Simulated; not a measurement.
# N₂ on a two-dimensional sheet of Si of the honeycomb type: bond length against height over the surface, part 2 of 2

Aim: map the energy of N₂ on a two-dimensional sheet of Si of the honeycomb type (8 atoms of substrate and one adsorbate in a 2 × 2 cell) over two coordinates, and find its wells, ridges and stiffness.

DFT PBE+D3(BJ), scalar-relativistic, plane waves, PAW. Earlier steps stand in the parts before.

**7. Grid point (1.269 Å, 3.60 Å)**

input.yaml reads:

```yaml
crystal:
  lattice:
    - [7.6950509495, 0.0, 0.0]
    - [-3.8475254748, 6.6641096057, 0.0]
    - [0.0, 0.0, 18.4707979143]
  atoms:
    - { symbol: Si, position: [0.1666666667, 0.3333333333, 0.2420468209] }
    - { symbol: Si, position: [0.1666666667, 0.8333333333, 0.2420468209] }
    - { symbol: Si, position: [0.6666666667, 0.3333333333, 0.2420468209] }
    - { symbol: Si, position: [0.6666666667, 0.8333333333, 0.2420468209] }
    - { symbol: Si, position: [0.3333333333, 0.1666666667, 0.2165580512] }
    - { symbol: Si, position: [0.3333333333, 0.6666666667, 0.2165580512] }
    - { symbol: Si, position: [0.8333333333, 0.1666666667, 0.2165580512] }
    - { symbol: Si, position: [0.8333333333, 0.6666666667, 0.2165580512] }
    - { symbol: "N", position: [0.7023942404, 0.7976057596, 0.4369490669] }
    - { symbol: "N", position: [0.7976057596, 0.7023942404, 0.4369490669] }
basis:
  ecutwfc: 420
kpoints:
  mp_grid: { grid: [6, 6, 1] }
hamiltonian:
  xc: pbe
  pseudopotentials: { kind: paw, paw: { folder: soft_1 } }
  dispersion: d3bj
scf:
  occupations: { method: gaussian, width: 0.1 }
output:
  forces: true
  eigenvalues: true
efield:
  axis: 3
  dipole_correction: true
  ramp_width: 0.04
```

Launch:

```
dft run input.yaml --threads 1 --pin off --max-ram 3072MiB --backend cpu --events-out ev --progress --plain --runs-dir out
```

Standard output (excerpt; [...] marks lines left out):

```text
Warning: RAYON_NUM_THREADS=1 ignored (pool sized by the plan → 1); use --threads N
[...]
Pseudopotentials: kind: paw
Pseudopotential: Si, paw, valence charge 4, recommended cutoff 420 eV (normal), <dir>
Pseudopotential: N, paw, valence charge 5, recommended cutoff 420 eV (normal), <dir>
Functional definition: PBE
[...]
Crystal: 10 atoms, lattice volume = 947.195 Å³
Basis set: ecut = 420 eV, 18439 PW (Γ), exchange–correlation on 108×108×250 points (8 copies of the dense FFT grid, shifted against one another)
Bands: 31, of which v1, the nominal top of the filled ones, is band 21 counted from 1 (20 counted from 0)
Symmetry: 2 space group operations
Space group: Cm (ITA 8), of the structure as read, at distance tolerance 9.8e-5 Å
k-points: 13 of 36 (time reversal used)
[...]
SCF converged after 9 iterations
Free energy (F): -5849.691058 eV
[...]
E sigma→0 (E₀):  -5849.687997 eV
Entropy (-TS):   -0.006122 eV (-0.612 meV/atom)
Fermi energy:    -2.553048 eV
Dipole field:    D = -0.003803 V/Å  (p = -0.019908 e·Å, saw-weighted, corrected)
Work function:   Φ+ = 4.6737 eV   Φ− = 4.6034 eV
Levels:          The Fermi level and band energies are counted from a zero that moves with the ramp; work functions are not
[...]
--- Forces (eV/Å), atoms counted from 1 ---
  atom   1  Si    -0.00563127     0.00325122     0.00985584
  atom   2  Si    -0.02356828    -0.00626734     0.01670396
  atom   3  Si    -0.00635646     0.02354440     0.01670396
  atom   4  Si    -0.01070085     0.00617814    -0.01477730
  atom   5  Si     0.00343192    -0.00198142     0.00557253
  atom   6  Si     0.01605609    -0.00124713     0.00606099
  atom   7  Si     0.00910809    -0.01328142     0.00606099
  atom   8  Si     0.00581956    -0.00335993    -0.02310772
[...]
--- Band table (eV; the first three rows and the last of 13) ---
[...]
```

Run time: 38 s. Hardware: 1 thread of Arm Neoverse V1, shared host; peak memory 0.83 GiB.

From the log: work function 4.67 eV (top face), 4.60 eV (bottom face); gap on the mesh 0.03 eV, too small against the smearing to count; dipole along +c -0.020 e·Å per cell.

**8. The run at (1.531 Å, 2.08 Å)**

Changes to input.yaml since step 7:

```diff
@@ -14,4 +14,4 @@
     - { symbol: Si, position: [0.8333333333, 0.6666666667, 0.2165580512] }
-    - { symbol: "N", position: [0.7023942404, 0.7976057596, 0.4369490669] }
-    - { symbol: "N", position: [0.7976057596, 0.7023942404, 0.4369490669] }
+    - { symbol: "N", position: [0.6925654705, 0.8074345295, 0.3546570075] }
+    - { symbol: "N", position: [0.8074345295, 0.6925654705, 0.3546570075] }
 basis:
```

Launch:

```
dft run input.yaml --threads 1 --pin off --max-ram 3072MiB --backend cpu --events-out ev --progress --plain --runs-dir out
```

Standard output (excerpt; [...] marks lines left out):

```text
[...]
SCF converged after 10 iterations
Free energy (F): -5846.457159 eV
[...]
E sigma→0 (E₀):  -5846.452119 eV
Entropy (-TS):   -0.010080 eV (-1.008 meV/atom)
Fermi energy:    -3.075925 eV
Dipole field:    D = -0.057889 V/Å  (p = -0.303020 e·Å, saw-weighted, corrected)
Work function:   Φ+ = 5.7604 eV   Φ− = 4.6911 eV
Levels:          The Fermi level and band energies are counted from a zero that moves with the ramp; work functions are not
[...]
--- Forces (eV/Å), atoms counted from 1 ---
  atom   1  Si    -0.02362798     0.01364162     0.02614830
  atom   2  Si     0.13808157     0.03300957    -0.06129030
  atom   3  Si     0.04045365    -0.13608693    -0.06129030
  atom   4  Si    -0.14204772     0.08201129     2.22831909
  atom   5  Si     0.00283013    -0.00163398    -0.04989929
  atom   6  Si    -0.35988139    -0.15257664    -0.22366699
  atom   7  Si    -0.04780545     0.38795475    -0.22366699
  atom   8  Si     0.69127201    -0.39910608     0.55640735
[...]
--- Band table (eV; the first three rows and the last of 13) ---
[...]
```

It took 42 s on 1 thread of Arm Neoverse V1, shared host; peak memory 0.83 GiB.

Read from this run: work function 5.76 eV (top face), 4.69 eV (bottom face); dipole along +c -0.303 e·Å per cell.

**9. Point (1.531 Å, 3.00 Å)**

Changes to input.yaml since step 8:

```diff
@@ -14,4 +14,4 @@
     - { symbol: Si, position: [0.8333333333, 0.6666666667, 0.2165580512] }
-    - { symbol: "N", position: [0.6925654705, 0.8074345295, 0.3546570075] }
-    - { symbol: "N", position: [0.8074345295, 0.6925654705, 0.3546570075] }
+    - { symbol: "N", position: [0.6925654705, 0.8074345295, 0.4044653593] }
+    - { symbol: "N", position: [0.8074345295, 0.6925654705, 0.4044653593] }
 basis:
```

Launch:

```
dft run input.yaml --threads 1 --pin off --max-ram 3072MiB --backend cpu --events-out ev --progress --plain --runs-dir out
```

Standard output (excerpt; [...] marks lines left out):

```text
[...]
SCF converged after 12 iterations
Free energy (F): -5845.952998 eV
[...]
E sigma→0 (E₀):  -5845.952102 eV
Entropy (-TS):   -0.001791 eV (-0.179 meV/atom)
Fermi energy:    -2.962026 eV
Dipole field:    D = -0.041629 V/Å  (p = -0.217911 e·Å, saw-weighted, corrected)
Work function:   Φ+ = 5.4797 eV   Φ− = 4.7108 eV
Levels:          The Fermi level and band energies are counted from a zero that moves with the ramp; work functions are not
[...]
--- Forces (eV/Å), atoms counted from 1 ---
  atom   1  Si    -0.01035999     0.00598134     0.02286784
  atom   2  Si    -0.11534496    -0.03683199     0.03086608
  atom   3  Si    -0.02577504     0.11830766     0.03086608
  atom   4  Si    -0.03643368     0.02103499     0.15255146
  atom   5  Si    -0.00105789     0.00061078     0.02113849
  atom   6  Si     0.04768127    -0.01026917     0.00350348
  atom   7  Si     0.03273399    -0.03615861     0.00350348
  atom   8  Si     0.08065241    -0.04656469    -0.12274403
[...]
--- Band table (eV; the first three rows and the last of 13) ---
[...]
```

Run time: 53 s. Hardware: 1 thread of Arm Neoverse V1, shared host; peak memory 0.85 GiB.

From the log: gap on the mesh 0.27 eV (a mesh can miss band crossings, so it may be none); dipole along +c -0.218 e·Å per cell.

**10. Point (1.531 Å, 3.60 Å)**

Changes to input.yaml since step 9:

```diff
@@ -14,4 +14,4 @@
     - { symbol: Si, position: [0.8333333333, 0.6666666667, 0.2165580512] }
-    - { symbol: "N", position: [0.6925654705, 0.8074345295, 0.4044653593] }
-    - { symbol: "N", position: [0.8074345295, 0.6925654705, 0.4044653593] }
+    - { symbol: "N", position: [0.6925654705, 0.8074345295, 0.4369490669] }
+    - { symbol: "N", position: [0.8074345295, 0.6925654705, 0.4369490669] }
 basis:
```

Launch:

```
dft run input.yaml --threads 1 --pin off --max-ram 3072MiB --backend cpu --events-out ev --progress --plain --runs-dir out
```

Standard output (excerpt; [...] marks lines left out):

```text
Warning: RAYON_NUM_THREADS=1 ignored (pool sized by the plan → 1); use --threads N
[...]
[... 4 set-up lines as earlier in the session ...]
[...]
Crystal: 10 atoms, lattice volume = 947.195 Å³
Basis set: ecut = 420 eV, 18439 PW (Γ), exchange–correlation on 108×108×250 points (8 copies of the dense FFT grid, shifted against one another)
Bands: 31, of which v1, the nominal top of the filled ones, is band 21 counted from 1 (20 counted from 0)
[... 2 set-up lines as earlier in the session ...]
k-points: 13 of 36 (time reversal used)
[...]
SCF converged after 10 iterations
Free energy (F): -5845.861778 eV
[...]
E sigma→0 (E₀):  -5845.857430 eV
Entropy (-TS):   -0.008694 eV (-0.869 meV/atom)
Fermi energy:    -2.883286 eV
Dipole field:    D = -0.036897 V/Å  (p = -0.193138 e·Å, saw-weighted, corrected)
Work function:   Φ+ = 5.3478 eV   Φ− = 4.6663 eV
Levels:          The Fermi level and band energies are counted from a zero that moves with the ramp; work functions are not
[...]
--- Forces (eV/Å), atoms counted from 1 ---
  atom   1  Si    -0.01115541     0.00644058     0.01119573
  atom   2  Si    -0.04278694    -0.00864417     0.02417339
  atom   3  Si    -0.01390740     0.04137666     0.02417339
  atom   4  Si    -0.00392079     0.00226367     0.06340794
  atom   5  Si     0.00843008    -0.00486711     0.00956042
  atom   6  Si     0.02105666    -0.00706918     0.01031016
  atom   7  Si     0.01665042    -0.01470102     0.01031016
  atom   8  Si     0.01310926    -0.00756863    -0.01340176
[...]
--- Band table (eV; the first three rows and the last of 13) ---
[...]
```

Run time: 44 s. Hardware: 1 thread of Arm Neoverse V1, shared host; peak memory 0.83 GiB.

From the log: work function 5.35 eV (top face), 4.67 eV (bottom face); gap on the mesh 0.13 eV, too small against the smearing to count; dipole along +c -0.193 e·Å per cell.

**11. The map**

33 points were computed, and 31 have no value (skipped by design, atoms too close, or no result). Energies in eV, from the lowest computed point:

| height of the N2 axis above the plane of Si1 (Å) ↓, distance N9-N10 (Å) → | 1.000 | 1.100 | 1.269 | 1.531 | 1.845 | 2.199 | 2.585 | 3.000 |
| --- | --- | --- | --- | --- | --- | --- | --- | --- |
| 3.60 | 1.0 | 0.0 | 1.3 | 5.2 | – | – | – | – |
| 3.00 | 1.1 | 0.1 | 1.4 | 5.1 | – | – | – | – |
| 2.60 | 1.4 | 0.4 | 1.6 | 5.0 | – | – | – | – |
| 2.08 | 2.7 | 1.5 | 2.2 | 4.6 | 6.8 | – | – | – |
| 1.76 | 4.1 | 2.5 | 2.4 | 3.9 | 5.7 | 6.8 | 7.4 | 7.7 |
| 1.44 | 6.5 | 4.5 | 3.9 | 5.2 | 6.8 | 7.8 | 7.7 | 7.1 |
| 1.12 | – | – | – | – | – | – | – | – |
| 0.80 | – | – | – | – | – | – | – | – |

Geometry at the lowest point:

```xyz
10
Lattice="7.695 0.000 0.000 -3.848 6.664 0.000 0.000 0.000 18.471" Properties=species:S:1:pos:R:3 pbc="T T T"
Si    0.000    2.221    4.471
Si   -1.924    5.553    4.471
Si    3.848    2.221    4.471
Si    1.924    5.553    4.471
Si    1.924    1.111    4.000
Si    0.000    4.443    4.000
Si    5.771    1.111    4.000
Si    3.848    4.443    4.000
N     2.409    5.273    8.071
N     3.362    4.723    8.071
```

**12. What came out**

The summary covers parts 1 to 2.

| quantity | value |
| --- | --- |
| lowest point | (1.100 Å, 3.60 Å) |
| highest computed point (blank points may lie higher) | (2.199 Å, 1.44 Å), 7.8 eV above the lowest |
| time for all points | 25 min on 1 thread, shared host |

**Reading.** The lowest computed point is at (1.100 Å, 3.60 Å). It lies at the edge of the scanned range, so the true minimum may lie outside. The highest computed point, (2.199 Å, 1.44 Å), lies 7.8 eV above the lowest. The gap on the mesh closes on part of the grid. Spin polarisation is off in the runs that give these values; a magnetic solution could lie lower.

Counted by bands, a gap of 0.07 eV stays open on the mesh in one run that reads as metallic: the smearing reaches across it.
